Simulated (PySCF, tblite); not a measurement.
# B3F5H11MoN3, a small molecule taken as a stand-in for a surface group (cubic BN ring): infrared bands, NMR shifts, core binding energies and electronic excitations, part 2 of 2

tblite 0.8.0 and PySCF 2.14.0. Atoms count from 0, parts from 1.

## 5. Core-electron binding energies: SCAN, X2C

What the job is given:

```
{"job": {"kind": "xps", "holes": 3}, "charge": 0, "multiplicity": 1}
N     -1.031142     0.343713    -1.115039
B     -0.303947     1.756725    -0.884529
N     -0.149975     1.982183     0.671489
B      0.375149     0.769219     1.529993
N     -0.676919    -0.391125     1.275076
B     -0.733277    -0.884561    -0.196359
Mo     1.237927    -1.917722    -0.726945
F      2.807741    -1.761508     0.185510
F      0.891740    -2.539715     1.044738
F      0.582017    -3.564768    -0.934768
F      1.873712    -0.417649    -1.385915
F      0.442773    -1.828466    -2.353283
H     -0.780945     0.084539    -2.065403
H     -2.032891     0.512864    -1.124333
H     -1.015935     2.607228    -1.330478
H      0.767629     1.739008    -1.380370
H      0.516379     2.737565     0.779898
H     -1.025561     2.313976     1.064272
H      0.360978     1.068573     2.683544
H      1.438089     0.398351     1.125927
H     -1.591869    -0.114887     1.621447
H     -0.367172    -1.173653     1.846587
H     -1.584500    -1.719891    -0.331058
```

Level: delta-SCF UKS SCAN, pcX-2 on the ionised atom, pcseg-1 elsewhere, spin-free X2C.

Standard output:

```text
ground state, core basis on atom 0 (N), 293 functions
  cycle   1  E = -4791.82712590  |g| = 2.80e+00
  cycle   2  E = -4769.32979384  |g| = 9.99e+00
  cycle   3  E = -4789.57468014  |g| = 4.91e+00
  cycle   4  E = -4790.83983097  |g| = 4.10e+00
  cycle   5  E = -4793.50554913  |g| = 8.73e-01
  cycle   6  E = -4793.45047500  |g| = 1.10e+00
  cycle   7  E = -4793.65869797  |g| = 2.91e-01
  cycle   8  E = -4793.67429792  |g| = 9.00e-02
  cycle   9  E = -4793.67553158  |g| = 4.41e-02
  cycle  10  E = -4793.67582790  |g| = 2.49e-02
  cycle  11  E = -4793.67593100  |g| = 6.68e-03
  cycle  12  E = -4793.67593941  |g| = 1.98e-03
  cycle  13  E = -4793.67594205  |g| = 7.02e-04
  cycle  14  E = -4793.67594038  |g| = 5.31e-04
  cycle  15  E = -4793.67593969  |g| = 2.31e-04
  E(ground) = -4793.58516848 Eh
hole in N 1s of atom 0
  cycle   1  E = -4778.02721164  |g| = 1.86e+00
  cycle   2  E = -4775.19389287  |g| = 2.69e+00
  cycle   3  E = -4778.39329141  |g| = 7.69e-01
  cycle   4  E = -4778.52736168  |g| = 6.88e-01
  cycle   5  E = -4778.68645326  |g| = 3.34e-01
  cycle   6  E = -4778.71992129  |g| = 1.42e-01
  cycle   7  E = -4778.72518340  |g| = 8.00e-02
  cycle   8  E = -4778.72710611  |g| = 3.38e-02
  cycle   9  E = -4778.72751487  |g| = 1.32e-02
  cycle  10  E = -4778.72756698  |g| = 7.43e-03
  cycle  11  E = -4778.72758939  |g| = 1.96e-03
  cycle  12  E = -4778.72758909  |g| = 1.55e-03
  cycle  13  E = -4778.72759232  |g| = 6.23e-04
  cycle  14  E = -4778.72759108  |g| = 3.26e-04
  E(ion) = -4778.63589991 Eh   <S^2> = 0.7653   hole on atom = 1.000   binding energy = 406.790 eV
ground state, core basis on atom 4 (N), 293 functions
  cycle   1  E = -4793.67638596  |g| = 7.19e-02
  cycle   2  E = -4793.67636537  |g| = 1.42e-02
  cycle   3  E = -4793.67620220  |g| = 3.20e-02
  cycle   4  E = -4793.67640022  |g| = 7.32e-03
  cycle   5  E = -4793.67641068  |g| = 1.90e-03
  cycle   6  E = -4793.67640729  |g| = 7.06e-04
  cycle   7  E = -4793.67640818  |g| = 1.73e-04
  E(ground) = -4793.58518579 Eh
hole in N 1s of atom 4
  cycle   1  E = -4778.03209854  |g| = 1.87e+00
  cycle   2  E = -4775.14181052  |g| = 2.69e+00
  cycle   3  E = -4778.43411662  |g| = 7.06e-01
  cycle   4  E = -4778.60343068  |g| = 5.19e-01
  cycle   5  E = -4778.65937836  |g| = 4.39e-01
  cycle   6  E = -4778.72050724  |g| = 1.73e-01
  cycle   7  E = -4778.72941634  |g| = 7.59e-02
  cycle   8  E = -4778.73103548  |g| = 3.70e-02
  cycle   9  E = -4778.73152543  |g| = 1.04e-02
  cycle  10  E = -4778.73155908  |g| = 6.22e-03
  cycle  11  E = -4778.73157522  |g| = 2.49e-03
  cycle  12  E = -4778.73157567  |g| = 8.59e-04
  cycle  13  E = -4778.73157553  |g| = 4.32e-04
  E(ion) = -4778.63996935 Eh   <S^2> = 0.7649   hole on atom = 1.000   binding energy = 406.680 eV
ground state, core basis on atom 5 (B), 293 functions
  cycle   1  E = -4793.65847079  |g| = 5.67e-02
  cycle   2  E = -4793.65693849  |g| = 8.32e-02
  cycle   3  E = -4793.65838130  |g| = 4.59e-02
  cycle   4  E = -4793.65867232  |g| = 3.03e-02
  cycle   5  E = -4793.65883609  |g| = 5.74e-03
  cycle   6  E = -4793.65883990  |g| = 2.33e-03
  cycle   7  E = -4793.65884533  |g| = 4.88e-04
  E(ground) = -4793.57149543 Eh
hole in B 1s of atom 5
  cycle   1  E = -4786.01720944  |g| = 1.20e+00
  cycle   2  E = -4784.46625611  |g| = 2.10e+00
  cycle   3  E = -4786.38628300  |g| = 4.21e-01
  cycle   4  E = -4786.03337150  |g| = 1.14e+00
  cycle   5  E = -4786.45435117  |g| = 1.41e-01
  cycle   6  E = -4786.45691740  |g| = 1.26e-01
  cycle   7  E = -4786.46227140  |g| = 4.44e-02
  cycle   8  E = -4786.46290390  |g| = 1.71e-02
  cycle   9  E = -4786.46297416  |g| = 1.10e-02
  cycle  10  E = -4786.46302398  |g| = 4.36e-03
  cycle  11  E = -4786.46303625  |g| = 2.77e-03
  cycle  12  E = -4786.46303706  |g| = 2.24e-03
  cycle  13  E = -4786.46304193  |g| = 8.81e-04
  cycle  14  E = -4786.46304186  |g| = 3.55e-04
  E(ion) = -4786.37479146 Eh   <S^2> = 0.7904   hole on atom = 1.000   binding energy = 195.832 eV
```

Run time: 2.3 min. Hardware: 1 thread of Arm Neoverse V1, shared host.

Atoms past Kr, which the light-atom basis doesn't hold, take an all-electron relativistic set.

Binding energies by hole, beside the orbital energy of the ground state; the difference holds orbital relaxation and, for a density functional, its self-interaction error:

```csv
hole,stands for,environment,ΔSCF (eV),−ε (eV),⟨S²⟩
N1s on N0,N0,"nitrogen bonded to 2 B, 2 H",406.79,387.7,0.765
N1s on N4,N4,"nitrogen bonded to 2 B, 2 H",406.68,387.6,0.765
B1s on B5,B5,"boron bonded to Mo, 2 N, H",195.83,181.0,0.790
```

## 6. Ultraviolet spectrum: OPBE/def2-SVP+6-31G*

Same as in step 5 but for these lines:

```diff
@@ -1,2 +1,2 @@
-{"job": {"kind": "xps", "holes": 3}, "charge": 0, "multiplicity": 1}
+{"job": {"kind": "uv", "xc": "OPBE", "basis": {"default": "6-31G*", "Mo": "def2-SVP"}, "nstates": 10, "ntriplets": 4, "tda": true, "scf": {"aux": "def2-universal-jkfit"}, "grid": 4}, "charge": 0, "multiplicity": 1}
 N     -1.031142     0.343713    -1.115039
```

Level: TDA OPBE/6-31G* Mo:def2-SVP, vertical, gas phase, core orbitals frozen in the response.

Standard output:

```text
final grid: 517264 points
cycle   1  E = -812.3736124118  dE = -6.475e+00  |g| = 1.591e+00  |ddm| = 4.920e+00
cycle   2  E = -803.7612366745  dE =  8.612e+00  |g| = 6.092e+00  |ddm| = 5.346e+00
cycle   3  E = -812.3293972901  dE = -8.568e+00  |g| = 1.649e+00  |ddm| = 4.793e+00
cycle   4  E = -812.8202539720  dE = -4.909e-01  |g| = 5.496e-01  |ddm| = 1.740e+00
cycle   5  E = -812.8347413165  dE = -1.449e-02  |g| = 4.581e-01  |ddm| = 7.337e-01
cycle   6  E = -812.8759702471  dE = -4.123e-02  |g| = 9.281e-02  |ddm| = 3.957e-01
cycle   7  E = -812.8772158539  dE = -1.246e-03  |g| = 5.576e-02  |ddm| = 1.165e-01
cycle   8  E = -812.8777595527  dE = -5.437e-04  |g| = 1.882e-02  |ddm| = 5.436e-02
cycle   9  E = -812.8778432606  dE = -8.371e-05  |g| = 6.108e-03  |ddm| = 2.408e-02
cycle  10  E = -812.8778506223  dE = -7.362e-06  |g| = 2.441e-03  |ddm| = 7.563e-03
cycle  11  E = -812.8778517407  dE = -1.118e-06  |g| = 9.505e-04  |ddm| = 2.797e-03
cycle  12  E = -812.8778517996  dE = -5.891e-08  |g| = 7.914e-04  |ddm| = 1.220e-03
cycle  13  E = -812.8778519283  dE = -1.287e-07  |g| = 9.188e-05  |ddm| = 6.562e-04
cycle  14  E = -812.8778519289  dE = -5.591e-10  |g| = 7.954e-05  |ddm| = 1.362e-04
cycle  15  E = -812.8778519297  dE = -8.338e-10  |g| = 5.123e-05  |ddm| = 9.599e-05
cycle  16  E = -812.8778519299  dE = -1.289e-10  |g| = 4.403e-05  |ddm| = 5.722e-05
cycle  17  E = -812.8778519302  dE = -3.067e-10  |g| = 2.091e-05  |ddm| = 4.602e-05
converged SCF energy = -812.8778519302

Static polarisability (au): isotropic 102.558, principal 92.350 96.253 119.071

Singlet excitations
state   eV       nm        f      main configurations
  1   2.3384    530.2   0.00150   H->L 0.96
  2   2.5850    479.6   0.00301   H->L+1 0.94
  3   2.7757    446.7   0.00176   H-1->L 0.97
  4   2.8513    434.8   0.00442   H-2->L 0.98
  5   2.9897    414.7   0.00569   H-1->L+1 0.92
  6   3.0470    406.9   0.00180   H-2->L+1 0.97
  7   3.6006    344.3   0.00105   H-3->L 0.94
  8   3.7768    328.3   0.00058   H-4->L 0.69, H-5->L 0.29
  9   3.8207    324.5   0.00381   H-3->L+1 0.89
 10   3.8778    319.7   0.00025   H-5->L 0.67, H-4->L 0.26

Triplet excitations (Tamm-Dancoff, eV): 1.8666 2.0396 2.6993 2.8133
```

Run time: 2.6 min. Hardware: 1 thread of Arm Neoverse V1, shared host; peak memory 1.1 GiB.

Frontier orbitals and where they lie:

```csv
orbital,eV,atoms
HOMO−3,-7.62,"F8 15 %, B5 14 %, B1 13 %"
HOMO−2,-6.91,"B1 21 %, B3 20 %, H15 12 %"
HOMO−1,-6.81,"B1 22 %, H14 17 %, B3 16 %"
HOMO,-6.25,"Mo6 35 %, B5 25 %, F7 5 %"
LUMO,-4.08,"Mo6 71 %, F11 7 %, F8 7 %"
LUMO+1,-3.89,"Mo6 69 %, F9 9 %, F10 6 %"
LUMO+2,-1.81,"Mo6 61 %, B5 8 %, F7 8 %"
```

With each of the 10 states as a Gaussian band of 0.4 eV half-width at 1/e, the curve within the window shown has maxima at 432 nm (ε 600), 332 nm (ε 230) L/(mol cm). Beyond the last state computed it falls off for lack of states. The curve at chosen wavelengths:

| nm | ε (L/mol/cm) |
| --- | --- |
| 297 | 89 |
| 314 | 189 |
| 330 | 230 |
| 347 | 220 |
| 364 | 242 |
| 380 | 331 |
| 397 | 462 |
| 413 | 561 |
| 430 | 602 |
| 447 | 579 |
| 463 | 518 |
| 480 | 436 |
| 497 | 354 |
| 513 | 284 |
| 530 | 221 |
| 547 | 170 |
| 563 | 131 |
| 580 | 98 |
| 597 | 73 |
| 613 | 55 |
| 630 | 40 |
| 646 | 30 |
| 663 | 21 |
| 680 | 15 |
| 696 | 11 |
| 713 | 8 |

Further results of this job:

```csv
property,computed
dipole moment (D),5.95
polarisability (Å³),15.20
HOMO–LUMO gap (eV),2.17
−ε(HOMO) (eV),6.25
```

## 7. Excited states and response: CAM-B3LYP/3-21G

Same as in step 6 but for these lines:

```diff
@@ -1,2 +1,2 @@
-{"job": {"kind": "uv", "xc": "OPBE", "basis": {"default": "6-31G*", "Mo": "def2-SVP"}, "nstates": 10, "ntriplets": 4, "tda": true, "scf": {"aux": "def2-universal-jkfit"}, "grid": 4}, "charge": 0, "multiplicity": 1}
+{"job": {"kind": "uv", "xc": "CAM-B3LYP", "basis": "3-21G", "nstates": 1, "ntriplets": 0, "tda": true}, "charge": 0, "multiplicity": 1}
 N     -1.031142     0.343713    -1.115039
```

Method: TDA CAM-B3LYP/3-21G, vertical, gas phase, core orbitals frozen in the response.

Standard output:

```text
coarse grid: 92768 points
cycle   1  E = -4697.9848946897  dE = -4.196e+00  |g| = 2.109e+00  |ddm| = 4.560e+00
cycle   2  E = -4686.3265192371  dE =  1.166e+01  |g| = 6.730e+00  |ddm| = 6.162e+00
cycle   3  E = -4698.2072918099  dE = -1.188e+01  |g| = 2.467e+00  |ddm| = 4.684e+00
cycle   4  E = -4699.2067135288  dE = -9.994e-01  |g| = 6.216e-01  |ddm| = 1.739e+00
cycle   5  E = -4699.2501599892  dE = -4.345e-02  |g| = 3.320e-01  |ddm| = 4.709e-01
cycle   6  E = -4699.2659846790  dE = -1.582e-02  |g| = 1.201e-01  |ddm| = 2.219e-01
cycle   7  E = -4699.2687634834  dE = -2.779e-03  |g| = 2.855e-02  |ddm| = 9.859e-02
cycle   8  E = -4699.2689447115  dE = -1.812e-04  |g| = 1.049e-02  |ddm| = 3.556e-02
cycle   9  E = -4699.2689682734  dE = -2.356e-05  |g| = 4.895e-03  |ddm| = 1.243e-02
cycle  10  E = -4699.2689745774  dE = -6.304e-06  |g| = 1.908e-03  |ddm| = 6.024e-03
final grid: 198120 points
cycle  11  E = -4699.2690807805  dE = -1.349e-06  |g| = 2.576e-03  |ddm| = 5.330e-03
cycle  12  E = -4699.2690793915  dE =  1.389e-06  |g| = 4.357e-03  |ddm| = 5.329e-03
cycle  13  E = -4699.2690825980  dE = -3.206e-06  |g| = 4.582e-04  |ddm| = 2.994e-03
cycle  14  E = -4699.2690827355  dE = -1.375e-07  |g| = 2.229e-04  |ddm| = 8.075e-04
cycle  15  E = -4699.2690829216  dE = -1.861e-07  |g| = 1.131e-04  |ddm| = 2.256e-03
cycle  16  E = -4699.2690829283  dE = -6.697e-09  |g| = 5.522e-05  |ddm| = 2.457e-04
cycle  17  E = -4699.2690829313  dE = -3.002e-09  |g| = 2.290e-05  |ddm| = 2.187e-04
cycle  18  E = -4699.2690829318  dE = -4.948e-10  |g| = 1.280e-05  |ddm| = 1.054e-04
converged SCF energy = -4699.2690829318

Static polarisability (au): isotropic 90.274, principal 82.395 84.251 104.176

Singlet excitations
state   eV       nm        f      main configurations
  1   2.1108    587.4   0.00105   H->L 0.88
```

Run time: 53 s. Hardware: 1 thread of Arm Neoverse V1, shared host; peak memory 1.1 GiB.

In short: HOMO -9.18 eV, LUMO -2.54 eV; lowest singlet 2.11 eV.

## 8. Excited states and response: PBE/STO-3G

Same as in step 7 but for these lines:

```diff
@@ -1,2 +1,2 @@
-{"job": {"kind": "uv", "xc": "CAM-B3LYP", "basis": "3-21G", "nstates": 1, "ntriplets": 0, "tda": true}, "charge": 0, "multiplicity": 1}
+{"job": {"kind": "uv", "xc": "PBE", "basis": "STO-3G", "nstates": 6, "ntriplets": 0, "tda": true, "scf": {"max_cycle": 51}, "iso": false}, "charge": -1, "multiplicity": 1}
 N     -1.031142     0.343713    -1.115039
```

Method: PBE/STO-3G.

Standard output:

```text
RuntimeError: Electron number 135 and spin 0 are not consistent
Note mol.spin = 2S = Nalpha - Nbeta, not 2S+1
```

Run time: 0.04 s. Hardware: 1 thread of Arm Neoverse V1, shared host.

**What went wrong.** Charge and multiplicity don't fit the number of electrons: an even count needs an odd multiplicity, and the reverse. The remedy is to mend the charge or the multiplicity.

## 9. Run by run: electronic excitations

Excitations and ground-state properties, with basis size and wall time:

```csv
run,lowest singlet (eV),brightest (eV),f,gap (eV),α (Å³),μ (D),functions,time
OPBE/def2-SVP+6-31G*,2.34,2.99,0.006,2.17,15.20,5.95,207,2.6 min
CAM-B3LYP/3-21G,2.11,2.11,0.001,6.64,13.38,6.95,157,53 s
```

## 10. Outcome

This closing draws on all 2 parts.

```
                                                    quantity                                                                 value
                   strongest single infrared mode (GFN2-xTB)                                                             2425 cm⁻¹
              1H shifts against TMS (PBE0/def2-SVP+pcSseg-1)  4.26, 4.04, 3.62, 3.08, 3.06, 2.49, 2.46, 2.15, 2.05, 1.59, 1.02 ppm
             15N shifts against NH3 (PBE0/def2-SVP+pcSseg-1)                                                  59.9, 56.6, 46.0 ppm
        11B shifts against BF3·OEt2 (PBE0/def2-SVP+pcSseg-1)                                                 6.4, -18.0, -18.4 ppm
           19F shifts against CFCl3 (PBE0/def2-SVP+pcSseg-1)                                 355.2, 342.6, 316.3, 303.3, 200.1 ppm
                       surface potential, least and greatest                                                    -1.45 V and 2.78 V
N1s binding energies, SCAN/pcX-2 (standing for 2 of 3 atoms)                                               N0 406.79, N4 406.68 eV
B1s binding energies, SCAN/pcX-2 (standing for 1 of 3 atoms)                                                          B5 195.83 eV
                       lowest singlet (OPBE/def2-SVP+6-31G*)                                           2.34 eV (530 nm), f = 0.002
                    brightest single state of those computed                                           state 5, 2.99 eV, f = 0.006
                                              lowest triplet                                                               1.87 eV
                                 range of the lowest singlet                                                       2.11 to 2.34 eV
                                                        runs                     7, of which 1 failed and 0 ended on unsound input
```

In words: No mode is imaginary at GFN2-xTB; the softest lies at 46 cm⁻¹. At PBE0/def2-SVP+pcSseg-1: The largest span, 361 ppm, is at F10, where the paramagnetic term is -610 ppm. At PBE0/def2-SVP+pcSseg-1, counted by nearest atom on the grid, the HOMO lies on Mo6 27 %; B5 18 %, the LUMO on Mo6 67 %; F8, F11 about 8 % each. N0 (nitrogen bonded to 2 B, 2 H) binds its N1s electron 0.11 eV more tightly than N4 (nitrogen bonded to 2 B, 2 H). Only 2 of the 3 N atoms are covered by sound results. The lowest singlet, at 2.34 eV, is HOMO→LUMO 0.96 and is weak; of the 10 states computed, the strongest absorption comes from state 5 at 2.99 eV. The lowest triplet lies 0.47 eV below the lowest singlet. The lowest singlet runs from 2.11 eV (CAM-B3LYP/3-21G) to 2.34 eV (OPBE/def2-SVP+6-31G*), while the orbital gap spans 2.17 to 6.64 eV. The lowest state need not be the same one in every run. The runs solved for a few states only, so the brightest column depends on that window. Tight-binding geometries are rough for metal atoms; that holds for every run here that uses one unrelaxed. Spin-orbit coupling is left out, which matters for shieldings and couplings at and beside the heavy atoms. A capped cluster stands for the solid here, so long-range fields and strain are missing, and bands or shifts of the capping hydrogens have no counterpart in it.
